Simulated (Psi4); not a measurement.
**BLYP/6-31G(d) (spherical functions) run of CHBr2F (SMILES FC(Br)Br)**

Aim: the vertical ionisation energy of CHBr2F at BLYP/6-31G* (spherical functions), from 2 runs. 

Program for the calculation: Psi4 1.11.

## (1) The structure to begin with

The species is CHBr2F (5 atoms), meant as a singlet with charge 0. SMILES: `FC(Br)Br`. The shape is that of a PBE0-D4/def2-TZVP optimisation.

Bond lengths: F1–C2 1.338 Å, C2–Br3 1.927 Å, C2–Br4 1.927 Å, C2–H5 1.087 Å. Angles: F1–C2–Br3 109.7°, F1–C2–Br4 109.7°, Br3–C2–Br4 112.1°, F1–C2–H5 110.1°, Br3–C2–H5 107.6°, Br4–C2–H5 107.6°.

## (2) A single-point energy at BLYP/6-31G(d) (spherical functions)

The input, chbr2f.json:

```json
{
 "schema_name": "qcschema_input",
 "schema_version": 1,
 "molecule": {
  "schema_name": "qcschema_molecule",
  "schema_version": 2,
  "symbols": ["F", "C", "Br", "Br", "H"],
  "geometry": [-1.13557422, -0.34929698, 2.38746109, -0.08575577, 0.22807105, 0.16153379, 3.35031434, -0.97555221, 0.07900945, -2.092078, -1.16841766, -2.5378266, -0.03690635, 2.26521471, -0.09017773],
  "molecular_charge": 0,
  "molecular_multiplicity": 1,
  "fix_symmetry": "c1",
  "fix_com": true,
  "fix_orientation": true
 },
 "driver": "energy",
 "model": {
  "method": "blyp",
  "basis": "6-31G*"
 },
 "keywords": {
  "puream": true,
  "e_convergence": 1e-09,
  "d_convergence": 1e-08,
  "scf_type": "pk",
  "dft_radial_points": 99,
  "dft_spherical_points": 590,
  "scf_properties": ["WIBERG_LOWDIN_INDICES", "MAYER_INDICES", "MULLIKEN_CHARGES"]
 }
}
```

Launch:

```sh
$ psi4 --qcschema chbr2f.json -n 1 --memory 2200MB
```

stdout:

```text
[...]
  Running in c1 symmetry.
[...]
  Nuclear repulsion =  483.601909104959361
[...]
  Multiplicity = 1
[...]
  Nalpha       = 43
  Nbeta        = 43
[...]
    Number of basis functions: 94
[...]
   @RKS iter   1: -5285.60917299361972   -2.25128e+00   2.31255e-02 DIIS/ADIIS
[...]
   @RKS iter  11: -5286.24421754088326   -7.36691e-11   6.34933e-09 DIIS
[...]
    Orbital Energies [Eh]
    ---------------------
    Doubly Occupied:
       1A   -481.107241     2A   -481.107235     3A    -61.851660
       4A    -61.851648     5A    -55.780960     6A    -55.780955
       7A    -55.776616     8A    -55.776614     9A    -55.776548
      10A    -55.776547    11A    -24.338117    12A    -10.103193
      13A     -8.426740    14A     -8.426733    15A     -6.309917
      16A     -6.309903    17A     -6.295410    18A     -6.295406
      19A     -6.295200    20A     -6.295199    21A     -2.495892
      22A     -2.495866    23A     -2.492125    24A     -2.492083
      25A     -2.491958    26A     -2.491932    27A     -2.481161
      28A     -2.481160    29A     -2.481158    30A     -2.481157
      31A     -1.147670    32A     -0.776917    33A     -0.719777
      34A     -0.601485    35A     -0.496987    36A     -0.452631
[...]
  @RKS Final Energy: -5286.24421754088326
   => Energetics <=
    Nuclear Repulsion Energy =            483.6019091049593612
    One-Electron Energy =               -8317.9542631769618310
    Two-Electron Energy =                2746.9866233559851025
    DFT Exchange-Correlation Energy =    -198.8784868248661724
    Empirical Dispersion Energy =           0.0000000000000000
    VV10 Nonlocal Energy =                  0.0000000000000000
    Total Energy =                      -5286.2442175408832554
[...]
 Multipole Moments:
 ------------------------------------------------------------------------------------
     Multipole            Electronic (a.u.)      Nuclear  (a.u.)        Total (a.u.)
 ------------------------------------------------------------------------------------
 L = 1.  Multiply by 2.5417464519 to convert [e a0] to [Debye]
 Dipole X            :        -33.2709269           33.2666630           -0.0042640
 Dipole Y            :         75.0124321          -74.5489773            0.4634548
 Dipole Z            :         63.6671200          -63.6924254           -0.0253054
 Magnitude           :                                                    0.4641648
[...]
  Mulliken Charges: (a.u.)
   Center  Symbol    Alpha    Beta     Spin     Total
       1     F     4.60816  4.60816  0.00000 -0.21633
       2     C     2.95448  2.95448  0.00000  0.09104
       3    BR    17.51875 17.51875  0.00000 -0.03750
       4    BR    17.51875 17.51875  0.00000 -0.03750
       5     H     0.39986  0.39986  0.00000  0.20029
   Total alpha = 43.00000, Total beta = 43.00000, Total charge = -0.00000
  Mayer Bond Indices:
[...]
```

The result, in JSON:

```text
{
 "driver": "energy",
 "model": {
  "method": "blyp",
  "basis": "6-31G*"
 },
 "success": true,
 "return_result": -5286.244217540883,
 "properties": {
  "calcinfo_nbasis": 94,
  "calcinfo_nmo": 94,
  "calcinfo_nalpha": 43,
  "calcinfo_nbeta": 43,
  "calcinfo_natom": 5,
  "nuclear_repulsion_energy": 483.60190910495936,
  "return_energy": -5286.244217540883,
  "scf_one_electron_energy": -8317.954263176962,
  "scf_two_electron_energy": 2746.986623355985,
  "scf_xc_energy": -198.87848682486617,
  "scf_dipole_moment": [-0.00426397011329982, 0.4634548258301976, -0.02530540260205072],
  "scf_total_energy": -5286.244217540883,
  "scf_iterations": 11
 }
}
```

Wall time 7.8 s (1 thread of Intel Xeon 6975P-C (Granite Rapids), shared host); peak memory 0.87 GiB.

## (3) The doublet cation, same level

The input, chbr2f.inp:

```
memory 2200 MB

molecule {
  1 2
  F     -0.600920    -0.184840     1.263390
  C     -0.045380     0.120690     0.085480
  Br     1.772910    -0.516240     0.041810
  Br    -1.107080    -0.618300    -1.342960
  H     -0.019530     1.198700    -0.047720
  symmetry c1
}

set {
  basis                6-31G*
  reference            uks
  puream               true
  e_convergence        1e-09
  d_convergence        1e-08
  scf_type             pk
  dft_radial_points    99
  dft_spherical_points 590
  maxiter              100
}

energy_value, wavefunction = energy('blyp', return_wfn=True)
oeprop(wavefunction, 'QUADRUPOLE', 'LOWDIN_CHARGES', 'MULLIKEN_CHARGES')
```

Launch:

```sh
$ psi4 chbr2f.inp chbr2f.out -n 1
```

chbr2f.out:

```text
[...]
  Running in c1 symmetry.
[...]
  Nuclear repulsion =  483.601908920114113
[...]
  Multiplicity = 2
[...]
  Nalpha       = 43
  Nbeta        = 42
[...]
    Number of basis functions: 94
[...]
   @UKS iter   1: -5285.35739924720292   -1.99951e+00   2.23422e-02 ADIIS/DIIS
[...]
   @UKS iter  14: -5285.87669777874089   -5.45697e-12   2.73532e-09 DIIS
[...]
   @S^2 Observed:                7.513261049E-01
[...]
  @UKS Final Energy: -5285.87669777874089
   => Energetics <=
    Nuclear Repulsion Energy =            483.6019089201141128
    One-Electron Energy =               -8295.8900960098235373
    Two-Electron Energy =                2724.9572008485492915
    DFT Exchange-Correlation Energy =    -198.5457115375815533
    Empirical Dispersion Energy =           0.0000000000000000
    VV10 Nonlocal Energy =                  0.0000000000000000
    Total Energy =                      -5285.8766977787408905
[...]
 Multipole Moments:
 ------------------------------------------------------------------------------------
     Multipole            Electronic (a.u.)      Nuclear  (a.u.)        Total (a.u.)
 ------------------------------------------------------------------------------------
 L = 1.  Multiply by 2.5417464519 to convert [e a0] to [Debye]
 Dipole X            :          1.5259633           -1.4596816            0.0662816
 Dipole Y            :         -2.3366479            2.8311888            0.4945409
 Dipole Z            :         -3.0014265            2.8271275           -0.1742989
 Magnitude           :                                                    0.5285301
 L = 2.  Multiply by 1.3450342976 to convert [e a0^2] to [Debye ang]
 Quadrupole XX       :       -568.5901604          544.8566348          -23.7335256
 Quadrupole XY       :         -3.6871255            3.3185289           -0.3685966
[...]
  Mulliken Charges: (a.u.)
   Center  Symbol    Alpha    Beta     Spin     Total
       1     F     4.58689  4.56613  0.02075 -0.15302
       2     C     2.96271  2.99327 -0.03057  0.04402
       3    BR    17.54428 17.03925  0.50504  0.41647
       4    BR    17.54428 17.03925  0.50503  0.41647
       5     H     0.36184  0.36209 -0.00025  0.27607
   Total alpha = 43.00000, Total beta = 42.00000, Total charge =  1.00000
  Lowdin Charges: (a.u.)
   Center  Symbol    Alpha    Beta     Spin     Total
       1     F     4.51629  4.49527  0.02102 -0.01155
[...]
```

Run time: 12 s. Hardware: 1 thread of Intel Xeon 6975P-C (Granite Rapids), shared host; peak memory 0.88 GiB.

## (4) Results

At BLYP/6-31G* (spherical functions):

```
                                          quantity           value
                      singlet CHBr2F: total energy  -5286.24422 Eh
                     singlet CHBr2F: dipole moment          1.18 D
                       singlet CHBr2F: HOMO energy        -6.74 eV
                       singlet CHBr2F: LUMO energy        -2.04 eV
                     singlet CHBr2F: HOMO–LUMO gap         4.71 eV
                      doublet cation: total energy  -5285.87670 Eh
doublet cation: HOMO energy (highest over α and β)       -13.48 eV
 doublet cation: LUMO energy (lowest over α and β)       -13.27 eV
                              doublet cation: ⟨S²⟩           0.751
vertical ionisation energy (to the doublet cation)       10.001 eV
```

In words: The vertical ionisation energy comes to 10.00 eV (965 kJ/mol). The negative HOMO energy of the first species, 6.74 eV, lies 3.26 eV below that difference. Mulliken charges (singlet CHBr2F) run from -0.22 on F1 to +0.20 on H5.
